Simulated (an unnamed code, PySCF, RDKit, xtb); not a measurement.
# Which structure has the formula AlGeNH5F?, part 2 of 2

Given the formula AlGeNH5F and nothing else, which arrangement of the atoms is the most stable in the gas at 298.15 K, and what are its properties?

xtb, the unnamed code and PySCF; isolated molecules. The steps go on from the part before.

## 11. c885 at MP2/def2-TZVPP

Contents of input.yaml:

```yaml
crystal:
  periodic: [false, false, false]
  atoms:
    - {symbol: Al, position_ang: [0.633715, 0.173996, -0.721017]}
    - {symbol: F, position_ang: [0.722639, 1.805364, -1.154628]}
    - {symbol: Ge, position_ang: [-1.680769, -0.618714, 0.683745]}
    - {symbol: N, position_ang: [0.300200, 0.049186, 1.173199]}
    - {symbol: H, position_ang: [-1.060759, -2.101976, 0.474550]}
    - {symbol: H, position_ang: [0.277628, 0.933002, 1.699628]}
    - {symbol: H, position_ang: [-1.082831, -0.257732, -0.944613]}
    - {symbol: H, position_ang: [1.625338, -0.874132, -1.362540]}
    - {symbol: H, position_ang: [0.814997, -0.640386, 1.735275]}
basis:
  gaussian:
    orbitals: def2-TZVPP
correlation:
  method: mp2
  frozen_orbitals: {"N": 1, H: 0, Ge: 9, Al: 5, F: 1}
```

The run is started by

```console
dft run input.yaml --threads 2 --pin off --max-ram 4350MiB --events-out events.jsonl --progress --plain --runs-dir runs
```

The program printed, cut to the lines that bear on the results:

```text
Warning: RAYON_NUM_THREADS=2 ignored (pool sized by the plan → 2); use --threads N
Functional definition: HF
  name "HF"
[...]
1352 factors; integrals over basis functions are off by at most 1.2e-3 eV
[...]
mean field -67328.33466377 eV, -2474.2706621090 hartree, gradient 7.1e-6 eV, S^2 0.000000; 0 other end points of the search recorded, 0 dependent functions left out
16 core orbitals not correlated: weight in the atoms' cores, before any rotation towards them, 1.000 or more for the frozen orbitals, at most 0.000 for the correlated occupied ones
reference -67328.33466377 eV, -2474.2706621090 hartree; 17, 17 occupied and 189, 189 virtual orbitals, 1352 factors
second order -22.02793589 eV of doubles, -0.00000000 eV of singles
Total energy: -67350.36259965 eV, -2475.0801738218 hartree
```

Run time: 5.4 s. Hardware: 2 threads of Arm Neoverse V1, shared host.

## 12. c724a at CCSD(T)/def2-SVP

Contents of input.yaml:

```yaml
crystal:
  periodic: [false, false, false]
  atoms:
    - {symbol: Al, position_ang: [-0.671465, 0.289714, -1.061795]}
    - {symbol: F, position_ang: [0.061003, 1.475430, -2.010092]}
    - {symbol: Ge, position_ang: [0.430538, -0.568591, 0.972097]}
    - {symbol: N, position_ang: [-2.260314, -0.300893, -1.601572]}
    - {symbol: H, position_ang: [-2.812509, -1.015986, -1.120592]}
    - {symbol: H, position_ang: [-2.756415, 0.023252, -2.436982]}
    - {symbol: H, position_ang: [0.692444, 0.548354, 2.025353]}
    - {symbol: H, position_ang: [-0.442034, -1.653635, 1.673516]}
    - {symbol: H, position_ang: [1.809966, -1.226519, 0.672128]}
basis:
  gaussian: {orbitals: def2-SVP}
correlation: {method: ccsd_t, frozen_orbitals: {"N": 1, H: 0, Ge: 9, Al: 5, F: 1}}
```

The run is started by

```console
dft run input.yaml --threads 2 --pin off --max-ram 4350MiB --events-out events.jsonl --progress --plain --runs-dir runs
```

The program printed, cut to the lines that bear on the results:

```text
Warning: RAYON_NUM_THREADS=2 ignored (pool sized by the plan → 2); use --threads N
Functional definition: HF
  name "HF"
[...]
1002 factors; integrals over basis functions are off by at most 1.3e-3 eV
[...]
mean field -67313.82284236 eV, -2473.7373625088 hartree, gradient 8.7e-6 eV, S^2 0.000000; 0 other end points of the search recorded, 0 dependent functions left out
16 core orbitals not correlated: weight in the atoms' cores, before any rotation towards them, 1.000 or more for the frozen orbitals, at most 0.000 for the correlated occupied ones
reference -67313.82284236 eV, -2473.7373625088 hartree; 17, 17 occupied and 70, 70 virtual orbitals, 1002 factors
second order -17.85565684 eV of doubles, -0.00000000 eV of singles
cycle   1  -18.01487904 eV  change   -1.6e-1 eV  update   1.1e-1
[...]
cycle   9  -18.63657744 eV  change   -3.6e-5 eV  update   3.3e-5
perturbative correction -0.42813031 eV, -0.0157334987 hartree
Total energy: -67332.88755010 eV, -2474.4379775959 hartree
```

Wall time 8.7 s (2 threads of Arm Neoverse V1, shared host).

## 13. The ranking

Energies in kcal/mol from c724a; G adds the thermal terms to the CCSD(T)/def2-SVP + MP2/def2-TZVPP - MP2/def2-SVP energy.

```tsv
label	SMILES	spin	BLYP-D3(BJ)/def2-SVP	HF/def2-SVP	MP2/def2-SVP	CCSD(T)/def2-SVP + MP2/def2-TZVPP - MP2/def2-SVP	G	share at equilibrium	T1
c724a	[NH2][Al]([F])[GeH3]	singlet	0.0	0.0	0.0	0.0	0.0	100.0 %	0.013
c885	[F][AlH]1[H][GeH][NH2]1 ‡	singlet	-2.7	7.6	5.5	6.5	8.2	< 0.1 %	0.012
c474	[NH2]1[AlH2][F][GeH]1 ‡	singlet	2.5	9.8	10.9	16.2	17.8	< 0.1 %	0.012
```

‡ marks the bonded skeleton alone, with all bonds drawn single: no Lewis structure was assigned that passes a check against the bond lengths.

Lowest found: c724a, `[NH2][Al]([F])[GeH3]`, a singlet of point group Cs. Bond lengths: Al1–F2 1.686 Å, Al1–Ge3 2.467 Å, Al1–N4 1.779 Å, N4–H5 1.024 Å, N4–H6 1.024 Å, Ge3–H7 1.557 Å, Ge3–H8 1.559 Å, Ge3–H9 1.557 Å. Some angles: F2–Al1–Ge3 121.0°, F2–Al1–N4 116.8°, Ge3–Al1–N4 122.2°, Al1–Ge3–H7 112.5°, Al1–Ge3–H8 111.3°, Al1–Ge3–H9 112.6°, Al1–N4–H5 124.8°, Al1–N4–H6 125.1°, H7–Ge3–H8 106.8°, H7–Ge3–H9 106.5°.

```xyz
9

Al   -0.6715    0.2897   -1.0618
F     0.0610    1.4754   -2.0101
Ge    0.4305   -0.5686    0.9721
N    -2.2603   -0.3009   -1.6016
H    -2.8125   -1.0160   -1.1206
H    -2.7564    0.0233   -2.4370
H     0.6924    0.5484    2.0254
H    -0.4420   -1.6536    1.6735
H     1.8100   -1.2265    0.6721
```

## 14. Density, orbitals and dipole (PBE0/def2-TZVPD)

input.yaml: that of step 12 with these lines changed.

```diff
@@ -13,3 +13,9 @@
 basis:
-  gaussian: {orbitals: def2-SVP}
-correlation: {method: ccsd_t, frozen_orbitals: {"N": 1, H: 0, Ge: 9, Al: 5, F: 1}}
+  gaussian:
+    orbitals: def2-TZVPD
+total_charge: 0
+hamiltonian:
+  xc: {name: PBE0}
+output:
+  forces: true
+  orbitals: {seedname: orbitals}
```

The run is started by

```console
dft run input.yaml --threads 2 --pin off --max-ram 4350MiB --events-out events.jsonl --progress --plain --runs-dir runs
```

The program printed, cut to the lines that bear on the results:

```text
Warning: RAYON_NUM_THREADS=2 ignored (pool sized by the plan → 2); use --threads N
Functional definition: PBE0
  name "PBE0"
[...]
1351 factors; their error is unknown
[...]
mean field -67394.32446935 eV, -2476.6957427348 hartree, gradient 4.7e-5 eV, S^2 0.000000; 0 other end points of the search recorded, 0 dependent functions left out
[...]
reference -67394.32451261 eV, -2476.6957443246 hartree; 33, 33 occupied and 186, 186 virtual orbitals, 1351 factors
[...]
Atom 4 at    -2.812509    -1.015986    -1.120592 Å, force     0.397024     0.495433    -0.321469 eV/Å
Atom 5 at    -2.756415     0.023252    -2.436982 Å, force     0.339754    -0.221509     0.572039 eV/Å
Atom 6 at     0.692444     0.548354     2.025353 Å, force    -0.064493    -0.184996    -0.213328 eV/Å
Atom 7 at    -0.442034    -1.653635     1.673516 Å, force     0.141936     0.204054    -0.148475 eV/Å
Atom 8 at     1.809966    -1.226519     0.672128 Å, force    -0.260555     0.127069     0.022134 eV/Å
Dipole moment:    -0.345644    -0.268618     0.066675 e Å
```

Wall time 8.7 s (2 threads of Arm Neoverse V1, shared host); peak memory 0.63 GiB.

## 15. Frequencies after a tight-binding relaxation (GFN2-xTB)

Contents of start.xyz:

```xyz
9
c724a
Al    -0.671465     0.289714    -1.061795
F      0.061003     1.475430    -2.010092
Ge     0.430538    -0.568591     0.972097
N     -2.260314    -0.300893    -1.601572
H     -2.812509    -1.015986    -1.120592
H     -2.756415     0.023252    -2.436982
H      0.692444     0.548354     2.025353
H     -0.442034    -1.653635     1.673516
H      1.809966    -1.226519     0.672128
```

The run is started by

```console
xtb start.xyz --gfn 2 --ohess tight
```

The program printed, cut to the lines that bear on the results:

```text
[...]
         ::                     SUMMARY                     ::
         :::::::::::::::::::::::::::::::::::::::::::::::::::::
         :: total energy             -13.303620601007 Eh    ::
         :: gradient norm              0.000174179094 Eh/a0 ::
         :: HOMO-LUMO gap              4.467089164184 eV    ::
         ::.................................................::
         :: SCC energy               -13.395330670570 Eh    ::
         :: -> isotropic ES            0.051081822702 Eh    ::
         :: -> anisotropic ES          0.002507958208 Eh    ::
         :: -> anisotropic XC          0.000960618277 Eh    ::
         :: -> dispersion             -0.004024656231 Eh    ::
         :: repulsion energy           0.091710069563 Eh    ::
         :: add. restraining           0.000000000000 Eh    ::
         :: total charge              -0.000000000000 e     ::
         :::::::::::::::::::::::::::::::::::::::::::::::::::::
[...]
          | TOTAL ENERGY              -13.303620601008 Eh   |
          | TOTAL ENTHALPY            -13.247665754788 Eh   |
          | TOTAL FREE ENERGY         -13.288137901648 Eh   |
          | GRADIENT NORM               0.000174168074 Eh/α |
[...]
```

## 16. Electronic excitations (TD-PBE0/def2-SVPD)

An in-house driver calls PySCF's response routines at TD-PBE0/def2-SVPD; it has no typed input.

The program printed:

```text
coarse grid: 36552 points
cycle   1  E = -2476.0707104093  dE = -6.495e-01  |g| = 7.551e-01  |ddm| = 3.661e+00
cycle   2  E = -2475.8954033288  dE =  1.753e-01  |g| = 1.234e+00  |ddm| = 1.749e+00
cycle   3  E = -2476.1723347976  dE = -2.769e-01  |g| = 9.005e-02  |ddm| = 1.023e+00
cycle   4  E = -2476.1732840586  dE = -9.493e-04  |g| = 3.182e-02  |ddm| = 9.839e-02
cycle   5  E = -2476.1733997957  dE = -1.157e-04  |g| = 1.098e-02  |ddm| = 3.615e-02
cycle   6  E = -2476.1734272353  dE = -2.744e-05  |g| = 2.559e-03  |ddm| = 1.080e-02
cycle   7  E = -2476.1734284124  dE = -1.177e-06  |g| = 3.922e-04  |ddm| = 3.446e-03
final grid: 74384 points
cycle   8  E = -2476.1733544685  dE = -3.552e-08  |g| = 5.049e-04  |ddm| = 2.812e-03
cycle   9  E = -2476.1733544226  dE =  4.586e-08  |g| = 7.050e-04  |ddm| = 1.082e-03
cycle  10  E = -2476.1733545138  dE = -9.117e-08  |g| = 6.810e-05  |ddm| = 5.962e-04
cycle  11  E = -2476.1733545147  dE = -9.431e-10  |g| = 8.844e-06  |ddm| = 6.833e-05
converged SCF energy = -2476.1733545147

Static polarisability (au): isotropic 70.522, principal 61.139 65.711 84.717

Singlet excitations
state   eV       nm        f      main configurations
  1   5.8964    210.3   0.01529   H->L+1 0.85, H-1->L 0.12
  2   6.0322    205.5   0.05061   H->L 0.93
  3   6.2511    198.3   0.09595   H-1->L 0.84, H->L+1 0.12
  4   6.5852    188.3   0.36270   H-1->L+1 0.92
  5   6.7422    183.9   0.00415   H->L+2 0.96
  6   7.2088    172.0   0.07996   H-1->L+2 0.90
  7   7.4080    167.4   0.00057   H-2->L 0.90
  8   7.4579    166.2   0.01049   H->L+3 0.67, H->L+4 0.23

Triplet excitations (Tamm-Dancoff, eV): 5.0675 5.0715 5.5272
```

The roots found:

```tsv
excited state	energy (eV)	strength
1	5.896	0.0153
2	6.032	0.0506
3	6.251	0.0959
4	6.585	0.3627
5	6.742	0.0042
6	7.209	0.0800
7	7.408	0.0006
8	7.458	0.0105
```

## 17. NMR shieldings (GIAO PBE0/pcSseg-1)

An in-house driver calls PySCF's response routines at GIAO PBE0/pcSseg-1; it has no typed input.

The program printed:

```text
coarse grid: 36552 points
cycle   1  E = -2476.2396587947  dE = -6.887e-01  |g| = 1.095e+00  |ddm| = 2.772e+00
cycle   2  E = -2476.0540845447  dE =  1.856e-01  |g| = 1.471e+00  |ddm| = 1.428e+00
cycle   3  E = -2476.3669593790  dE = -3.129e-01  |g| = 1.955e-01  |ddm| = 1.020e+00
cycle   4  E = -2476.3724610331  dE = -5.502e-03  |g| = 5.635e-02  |ddm| = 1.314e-01
cycle   5  E = -2476.3727290685  dE = -2.680e-04  |g| = 9.305e-03  |ddm| = 3.593e-02
cycle   6  E = -2476.3727437357  dE = -1.467e-05  |g| = 3.798e-03  |ddm| = 1.052e-02
cycle   7  E = -2476.3727463825  dE = -2.647e-06  |g| = 8.742e-04  |ddm| = 2.659e-03
final grid: 74384 points
cycle   8  E = -2476.3726820124  dE =  8.831e-08  |g| = 1.232e-03  |ddm| = 1.592e-03
cycle   9  E = -2476.3726816605  dE =  3.519e-07  |g| = 1.850e-03  |ddm| = 1.834e-03
cycle  10  E = -2476.3726822849  dE = -6.244e-07  |g| = 1.306e-04  |ddm| = 1.056e-03
cycle  11  E = -2476.3726822877  dE = -2.840e-09  |g| = 1.813e-05  |ddm| = 1.027e-04
cycle  12  E = -2476.3726822878  dE = -5.684e-11  |g| = 2.473e-06  |ddm| = 1.896e-05
converged SCF energy = -2476.3726822878

GIAO shielding tensors (ppm)
atom      isotropic    diamagn.    paramagn.     s11        s22        s33       span
  0 Al     406.828     794.295    -387.467    365.335    368.355    486.794    121.459
  1 F      327.254     470.327    -143.073    231.681    333.594    416.486    184.804
  2 Ge    1750.363    2760.506   -1010.143   1702.718   1754.883   1793.487     90.769
  3 N      220.602     317.836     -97.234    172.497    215.038    274.269    101.772
  4 H       29.670      30.131      -0.461     23.887     26.948     38.173     14.286
  5 H       29.702      28.019       1.682     23.240     24.598     41.267     18.027
  6 H       27.789      29.293      -1.504     21.973     22.372     39.021     17.048
  7 H       27.977      29.535      -1.558     22.028     23.019     38.885     16.858
  8 H       27.788      29.205      -1.418     21.974     22.370     39.019     17.046
```

Isotropic shieldings (absolute, not shifts):

```tsv
atoms	shielding (ppm)
Al1	406.8
F2	327.3
Ge3	1750.4
N4	220.6
H5	29.67
H6	29.70
H7	27.79
H8	27.98
H9	27.79
```

## 18. The cation at the same geometry (PBE0/def2-TZVPD)

Contents of input.yaml:

```yaml
crystal:
  periodic: [false, false, false]
  atoms:
    - symbol: Al
      position_ang: [-0.671465, 0.289714, -1.061795]
    - symbol: F
      position_ang: [0.061003, 1.475430, -2.010092]
    - symbol: Ge
      position_ang: [0.430538, -0.568591, 0.972097]
    - symbol: N
      position_ang: [-2.260314, -0.300893, -1.601572]
    - symbol: H
      position_ang: [-2.812509, -1.015986, -1.120592]
    - symbol: H
      position_ang: [-2.756415, 0.023252, -2.436982]
    - symbol: H
      position_ang: [0.692444, 0.548354, 2.025353]
    - symbol: H
      position_ang: [-0.442034, -1.653635, 1.673516]
    - symbol: H
      position_ang: [1.809966, -1.226519, 0.672128]
basis:
  gaussian: {orbitals: def2-TZVPD}
total_charge: 1
magnetization: {spin_polarized: true, initial_magnetization: 1}
hamiltonian: {xc: {name: PBE0}}
```

The run is started by

```console
dft run input.yaml --threads 2 --pin off --max-ram 4350MiB --events-out events.jsonl --progress --plain --runs-dir runs
```

The program printed, cut to the lines that bear on the results:

```text
Warning: RAYON_NUM_THREADS=2 ignored (pool sized by the plan → 2); use --threads N
Functional definition: PBE0
  name "PBE0"
[...]
1351 factors; their error is unknown
[...]
mean field -67384.40757894 eV, -2476.3313037340 hartree, gradient 1.8e-5 eV, S^2 0.764331; 4 other end points of the search recorded, 0 dependent functions left out
reference -67384.40762058 eV, -2476.3313052642 hartree; 33, 32 occupied and 186, 187 virtual orbitals, 1351 factors
Total energy: -67384.40762058 eV, -2476.3313052642 hartree
```

It took 35 s on 2 threads of Arm Neoverse V1, shared host; peak memory 0.83 GiB.

Difference from the parent: 9.92 eV.

## 19. The anion at the same geometry (PBE0/def2-TZVPD)

input.yaml: that of step 18 with these lines changed.

```diff
@@ -23,4 +23,5 @@
   gaussian: {orbitals: def2-TZVPD}
-total_charge: 1
+total_charge: -1
 magnetization: {spin_polarized: true, initial_magnetization: 1}
-hamiltonian: {xc: {name: PBE0}}
+hamiltonian: {xc: pbe0}
+scf: {lower_state_search: off}
```

The run is started by

```console
dft run input.yaml --threads 2 --pin off --max-ram 4350MiB --events-out events.jsonl --progress --plain --runs-dir runs
```

The program printed, cut to the lines that bear on the results:

```text
Warning: RAYON_NUM_THREADS=2 ignored (pool sized by the plan → 2); use --threads N
Functional definition: PBE0
  name "PBE0"
[...]
1351 factors; their error is unknown
[...]
mean field -67393.98469561 eV, -2476.6832562801 hartree, gradient 7.1e-6 eV, S^2 0.751657; 0 other end points of the search recorded, 0 dependent functions left out
reference -67393.98473986 eV, -2476.6832579062 hartree; 34, 33 occupied and 185, 186 virtual orbitals, 1351 factors
Total energy: -67393.98473986 eV, -2476.6832579062 hartree
Checks for a lower state left out: stability, starts, cluster_reference, orbital_swaps, neighbouring_geometries, increment
```

It took 11 s on 2 threads of Arm Neoverse V1, shared host; peak memory 0.7 GiB.

Parent less the species with the added electron: -0.34 eV. The extra electron isn't bound at this geometry, so the number measures the basis, not the molecule.

## 20. The triplet at the same geometry (PBE0/def2-TZVPD)

input.yaml: that of step 19 with these lines changed.

```diff
@@ -9,3 +9,3 @@
       position_ang: [0.430538, -0.568591, 0.972097]
-    - symbol: N
+    - symbol: "N"
       position_ang: [-2.260314, -0.300893, -1.601572]
@@ -22,6 +22,9 @@
 basis:
-  gaussian: {orbitals: def2-TZVPD}
-total_charge: -1
-magnetization: {spin_polarized: true, initial_magnetization: 1}
-hamiltonian: {xc: pbe0}
-scf: {lower_state_search: off}
+  gaussian:
+    orbitals: def2-TZVPD
+total_charge: 0
+magnetization:
+  spin_polarized: true
+  initial_magnetization: 2
+hamiltonian:
+  xc: {name: PBE0}
```

The run is started by

```console
dft run input.yaml --threads 2 --pin off --max-ram 4350MiB --events-out events.jsonl --progress --plain --runs-dir runs
```

The program printed, cut to the lines that bear on the results:

```text
Warning: RAYON_NUM_THREADS=2 ignored (pool sized by the plan → 2); use --threads N
Functional definition: PBE0
  name "PBE0"
[...]
1351 factors; their error is unknown
[...]
mean field -67389.28779603 eV, -2476.5106484044 hartree, gradient 1.2e-5 eV, S^2 2.006530; 7 other end points of the search recorded, 0 dependent functions left out
reference -67389.28784204 eV, -2476.5106500950 hartree; 34, 32 occupied and 185, 187 virtual orbitals, 1351 factors
Total energy: -67389.28784204 eV, -2476.5106500950 hartree
```

Run time: 50 s. Hardware: 2 threads of Arm Neoverse V1, shared host; peak memory 0.88 GiB.

It lies 5.04 eV above the singlet.

## 21. Results

What follows sums up all 2 parts.

| quantity | value |
| --- | --- |
| lowest structure found | [NH2][Al]([F])[GeH3], singlet, Cs |
| next finalist | [F][AlH]1[H][GeH][NH2]1 ‡, singlet, 8.2 kcal/mol higher in G |
| share at equilibrium, among the finalists | 100.0 % |
| funnel | 45 starts, 32 minima at GFN2-xTB, 15 screening runs, 2 rescued, 6 relaxed, 3 ranked |
| harmonic wavenumbers, lowest and highest (BLYP-D3(BJ)/def2-SVP) | 44 and 3548 cm⁻¹ |
| rotational constants, same geometry | 0.1957, 0.05146, 0.04138 cm⁻¹ |
| dipole moment (PBE0/def2-TZVPD) | 2.13 D |
| HOMO energy (PBE0/def2-TZVPD) | -7.82 eV |
| LUMO energy (PBE0/def2-TZVPD) | -0.93 eV |
| HOMO–LUMO gap (PBE0/def2-TZVPD) | 6.89 eV |
| lowest excitation (TD-PBE0/def2-SVPD) | 5.90 eV (f = 0.015) |
| strongest of the states computed, same level | 6.59 eV (f = 0.363) |
| lowest triplet excitation, same level, Tamm-Dancoff | 5.07 eV |
| vertical ionisation energy | 9.92 eV |
| vertical electron affinity | -0.34 eV (unbound: the value depends on the basis) |
| vertical triplet less singlet | +5.04 eV |

**Reading.** The lowest structure found is `[NH2][Al]([F])[GeH3]`. The margin of 8.2 kcal/mol over the next finalist is beyond the usual error of the last level; it says nothing of structures that weren't ranked. HF/def2-SVP and MP2/def2-SVP already put its bonding pattern lowest among the structures in one piece; BLYP-D3(BJ)/def2-SVP favours the singlet [F][AlH]1[H][GeH][NH2]1 ‡. Lowest found is not proven lowest: the search is finite, and each finalist counts with one conformer. Patterns outside the rules of the enumeration were met only by chance.

‡ marks the bonded skeleton alone, with all bonds drawn single: no Lewis structure was assigned that passes a check against the bond lengths.
